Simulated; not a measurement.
# ScCdF3: one candidate of a structure search, part 3 of 3

The task: take a trial cell of ScCdF3 to zero force and stress.

DFT PBE, scalar-relativistic, plane waves, PAW. Earlier steps stand in the parts before.

## (5) Another rough relaxation

The end of the coarse run is made exact in the group found at a tolerance of 0.06 Å and reduced to its primitive cell.

input.yaml

```yaml
crystal:
  lattice:
    - [4.4182566446, 0.0, 0.0]
    - [-2.2091283223, 3.8263224947, 0.0]
    - [0.0, 0.0, 6.5212714201]
  atoms:
    - { symbol: Sc, position: [0.0, 0.0, 0.0] }
    - { symbol: Cd, position: [0.0, 0.0, 0.5] }
    - { symbol: F, position: [0.5, 0.0, 0.0] }
    - { symbol: F, position: [0.0, 0.5, 0.0] }
    - { symbol: F, position: [0.5, 0.5, 0.0] }
basis:
  ecutwfc: 420
kpoints:
  mp_grid: { grid: [6, 6, 4] }
hamiltonian:
  xc: pbe
scf:
  occupations: { method: gaussian, width: 0.1 }
  lower_state_search: "off"
output:
  forces: true
  stress: true
  eigenvalues: true
relax:
  adjacent_minimum: "off"
  f_tol: 0.04
  max_steps: 70
  cell: { stress_tol: 0.4 }
```

Command:

```
$ dft run input.yaml --threads 1 --pin off --max-ram 2048MiB --backend cpu --events-out ev --progress --plain --runs-dir out
```

The log of the run (excerpt; [...] marks lines left out):

```text
[...]
relax step   3: F+E_penalty+E_count = -12816.98157930 eV  Δ(F+E_penalty+E_count) = -2.557e-4 eV  max|allowed force component| = 6.732e-30 eV/Å  Δτ_max = 0.0000 Å  P = +0.048 GPa  Ω = 110.349 Å³  stress off target by 1.92e-1 GPa  SCF on the basis re-selected at this cell (its energy is not [...]
SCF converged after 5 iterations
Free energy (F): -12816.981579 eV
[...]
E sigma→0 (E₀):  -12816.975212 eV
[...]
    - [4.426057465340591, 0.0, 0.0]
    - [-2.2130287326702955, 3.833078203594715, 0.0]
    - [0.0, 0.0, 6.504350119675797]
  atoms:
    - { symbol: Sc, position: [1.6468644365636769e-37, -3.3031495065063236e-36, 0.0] }
    - { symbol: Cd, position: [-2.2787287667086795e-36, 8.913260573112303e-37, 0.5] }
    - { symbol: F, position: [0.5, 4.0371827301743955e-36, 0.0] }
    - { symbol: F, position: [-2.7755575615628914e-17, 0.49999999999999994, 0.0] }
    - { symbol: F, position: [0.5, 0.49999999999999994, 0.0] }
```

It took 11 s on 1 thread of Arm Neoverse V2, shared host; peak memory 0.4 GiB.

## (6) Spin check on a coarse mesh

input.yaml

```yaml
crystal:
  lattice:
    - [4.4260574653, 0.0, 0.0]
    - [-2.2130287327, 3.8330782036, 0.0]
    - [0.0, 0.0, 6.5043501197]
  atoms:
    - { symbol: Sc, position: [0.0, 0.0, 0.0] }
    - { symbol: Cd, position: [0.0, 0.0, 0.5] }
    - { symbol: F, position: [0.5, 0.0, 0.0], spin: 1.0 }
    - { symbol: F, position: [0.0, 0.5, 0.0], spin: 1.0 }
    - { symbol: F, position: [0.5, 0.5, 0.0], spin: 1.0 }
basis:
  ecutwfc: 420
kpoints:
  mp_grid: { grid: [6, 6, 4] }
hamiltonian:
  xc: pbe
scf:
  occupations: { method: gaussian, width: 0.1 }
  lower_state_search: "off"
output:
  forces: true
  stress: true
  eigenvalues: true
  populations: true
magnetization:
  spin_polarized: true
```

Command:

```
$ dft run input.yaml --threads 1 --pin off --max-ram 2048MiB --backend cpu --events-out ev --progress --plain --runs-dir out
```

The log of the run (excerpt; [...] marks lines left out):

```text
[...]
SCF converged after 19 iterations
Magnetization: 0.0823 μB (26.0411 up, 25.9589 down)
Absolute magnetization: 0.0954 μB (∫|ρ↑−ρ↓|, with the PAW one-centre terms)
Spin contamination: 0.0002 ħ² per cell (⟨S²⟩ above its minimum at these occupations)
[...]
       -0.000000       0.166161       0.000000
        0.000000       0.000000      -0.198372
  P = ⅓ Tr σ = 0.0446 GPa (0.446 kbar)
--- Band table (eV; the first three rows and the last of 42) ---
[...]
--- Löwdin populations: 5 sites ---
  site symbol       q [e]    m [muB]
     0     Sc      9.7069    -0.0051
     1     Cd     19.6950     0.0001
     2      F      7.4871     0.0295
     3      F      7.4871     0.0295
     4      F      7.4871     0.0295
  spilling = 0.002631 (of n_electrons = 52.000000)
```

It took 17 s on 1 thread of Arm Neoverse V2, shared host; peak memory 0.43 GiB.

By site:

```
atom  Löwdin electrons
 Sc1              9.71
 Cd2             19.70
  F3              7.49
  F4              7.49
  F5              7.49
```

The same cell is solved with trial moments on F. The largest site moment that stays is 0.03 μB and the cell's total 0.08 μB. The workflow keeps spin only above 0.25 μB on a site, so the next run goes without spin.

## (7) Final relaxation

The end of the coarse run is made exact in the group found at a tolerance of 0.06 Å and reduced to its primitive cell.

input.yaml

```yaml
crystal:
  lattice:
    - [4.4260574653, 0.0, 0.0]
    - [-2.2130287327, 3.8330782036, 0.0]
    - [0.0, 0.0, 6.5043501197]
  atoms:
    - { symbol: Sc, position: [0.0, 0.0, 0.0] }
    - { symbol: Cd, position: [0.0, 0.0, 0.5] }
    - { symbol: F, position: [0.5, 0.0, 0.0] }
    - { symbol: F, position: [0.0, 0.5, 0.0] }
    - { symbol: F, position: [0.5, 0.5, 0.0] }
basis:
  ecutwfc: 420
kpoints:
  mp_grid: { grid: [12, 12, 6] }
hamiltonian:
  xc: pbe
scf:
  occupations: { method: gaussian, width: 0.1 }
output:
  forces: true
  stress: true
  eigenvalues: true
relax:
  adjacent_minimum: "off"
  f_tol: 0.01
  max_steps: 80
  cell: { stress_tol: 0.05 }
```

Command:

```
$ dft run input.yaml --threads 1 --pin off --max-ram 2048MiB --backend cpu --events-out ev --progress --plain --runs-dir out
```

The log of the run (excerpt; [...] marks lines left out):

```text
Warning: RAYON_NUM_THREADS=1 ignored (pool sized by the plan → 1); use --threads N
[...]
Pseudopotentials: kind: paw
Pseudopotential: Sc, paw, valence charge 11, recommended cutoff 420 eV (normal), Sc.paw
Pseudopotential: Cd, paw, valence charge 20, recommended cutoff 420 eV (normal), Cd.paw
Pseudopotential: F, paw, valence charge 7, recommended cutoff 420 eV (normal), F.paw
Functional definition: PBE
[...]
Crystal: 5 atoms, lattice volume = 110.349 Å³
[...]
  cell:  # Å, volume = 109.8652 Å³
    - [4.432488302214398, 2.89091216620007e-11, 0.0]
    - [-2.2162441511322353, 3.8386474716805705, 0.0]
    - [0.0, 0.0, 6.457054445888566]
  atoms:
    - { symbol: Sc, position: [2.2189453317025256e-35, 1.0467707250100172e-36, 0.0] }
    - { symbol: Cd, position: [-7.856622745634402e-35, 7.850780444745332e-37, 0.49999999999999994] }
    - { symbol: F, position: [0.5, -8.077935669463161e-28, 0.0] }
    - { symbol: F, position: [0.0, 0.49999999999999994, 0.0] }
    - { symbol: F, position: [0.49999999999999994, 0.49999999999999994, 0.0] }
```

Run time: 47 s. Hardware: 1 thread of Arm Neoverse V2, shared host; peak memory 0.5 GiB.

Step by step:

| step | E - E(step 1) (eV/cell) | largest force component (eV/Å) | pressure (GPa) | volume (Å³) |
| --- | --- | --- | --- | --- |
| 1 | 0.0000 | 0.0000 | 0.09 | 110.35 |
| 2 | -0.0005 | 0.0000 | 0.00 | 110.31 |
| 3 | -0.0017 | 0.0000 | 0.00 | 109.87 |
| 4 | -0.0008 | 0.0000 | -0.02 | 109.87 |

Step 1 is the start. Step 4 repeats the geometry before it on a plane-wave basis chosen anew for that cell, so its energy need not be comparable with the rows above.

|  | before | after | change |
| --- | --- | --- | --- |
| a (Å) | 4.426 | 4.432 | +0.1 % |
| b (Å) | 4.426 | 4.432 | +0.1 % |
| c (Å) | 6.504 | 6.457 | -0.7 % |
| volume (Å³/atom) | 22.07 | 21.97 | -0.4 % |
| shortest distance (Å) | 2.213 | 2.216 | +0.1 % |
| space group (0.01 Å) | P6/mmm | P6/mmm | same |

The run keeps the 24 symmetry operations of the start, so it could not have lowered the symmetry.

## (8) Variant: ecutwfc 29.4 Ry, occupations.width 0.005

input.yaml

```yaml
crystal:
  lattice:
    - [4.4324883022, 0.0, 0.0]
    - [-2.2162441511, 3.8386474717, 0.0]
    - [0.0, 0.0, 6.4570544459]
  atoms:
    - { symbol: Sc, position: [0.0, 0.0, 0.0] }
    - { symbol: Cd, position: [0.0, 0.0, 0.5] }
    - { symbol: F, position: [0.5, 0.0, 0.0] }
    - { symbol: F, position: [0.0, 0.5, 0.0] }
    - { symbol: F, position: [0.5, 0.5, 0.0] }
basis:
  ecutwfc: "29.4 Ry"
kpoints:
  mp_grid: { grid: [12, 12, 6] }
hamiltonian:
  xc: pbe
scf:
  occupations: { method: gaussian, width: 0.005 }
output:
  forces: true
  eigenvalues: true
  stress: true
```

Command:

```
$ dft run input.yaml --threads 1 --pin off --max-ram 2048MiB --backend cpu --events-out ev --progress --plain --runs-dir out
```

The log of the run (excerpt; [...] marks lines left out):

```text
Warning: basis.ecutwfc = 400.00737781602356 eV is below the records' recommended 420 eV, and the density's cutoff is lower with it unless basis.ecutrho_ratio is high enough to keep the records' density cutoff: compare with a run at a higher cutoff
Warning: RAYON_NUM_THREADS=1 ignored (pool sized by the plan → 1); use --threads N
[...]
Pseudopotentials: kind: paw
Pseudopotential: Sc, paw, valence charge 11, recommended cutoff 420 eV (normal), Sc.paw
Pseudopotential: Cd, paw, valence charge 20, recommended cutoff 420 eV (normal), Cd.paw
[...]
Entropy (-TS):   -0.000103 eV (-0.021 meV/atom)
Fermi energy:    4.195893 eV
[...]
--- Forces (eV/Å), atoms counted from 1 ---
  atom   1  Sc    -0.00000000     0.00000000     0.00000000
  atom   2  Cd     0.00000000     0.00000000     0.00000000
  atom   3  F      0.00000000     0.00000000     0.00000000
  atom   4  F      0.00000000     0.00000000     0.00000000
  atom   5  F      0.00000000     0.00000000     0.00000000
[...]
--- Stress (GPa, compression-positive) ---
       -0.025755      -0.000000       0.000000
       -0.000000      -0.025755       0.000000
        0.000000       0.000000      -0.015714
  P = ⅓ Tr σ = -0.0224 GPa (-0.224 kbar)
--- Band table (eV; the first three rows and the last of 76) ---
[...]
```

Run time: 13 s. Hardware: 1 thread of Arm Neoverse V2, shared host; peak memory 0.48 GiB.

```
    run     ending        energy change  pressure (GPa)  gap (eV)  force (eV/Å)  cycles  time
 step 7  converged                    0             0.0      0.00          0.00       -  47 s
variant  converged  +5.4 meV/atom (σ→0)             0.0      0.00          0.00      11  13 s
```

Changing the cutoff and smearing moves the energy by +5.4 meV/atom (σ→0 values). More than one kind of setting changed, and this run alone doesn't tell their shares apart. The log warns that the cutoff is under what these potentials recommend, so the shift holds truncation error. The variant is not converged in its settings.

## (9) Results

The summary covers parts 1 to 3. Changes of volume or cell count from the first structure of part 1.

| quantity | value |
| --- | --- |
| symmetry at the end (tolerance 0.05 Å) | space group P6/mmm (No. 191) |
| conventional cell | a = 4.432 Å, b = 4.432 Å, c = 6.457 Å, α = 90.00°, β = 90.00°, γ = 120.00° |
| volume | 21.97 Å³/atom |
| energy over the elements (uncorrected; H, N, O, F and Cl as molecules) | -1.99 eV/atom |
| gap on the mesh | none (metal) |

In words: The space group P6/mmm (No. 191) is kept, and the volume per atom grows by 45.7 % from the first guess. A negative formation energy is needed for stability but isn't enough; other structures and compounds were not set against it here. No finished test with a distortion of lower symmetry is shown, so the end may be a saddle point. Other magnetic orders were not searched.
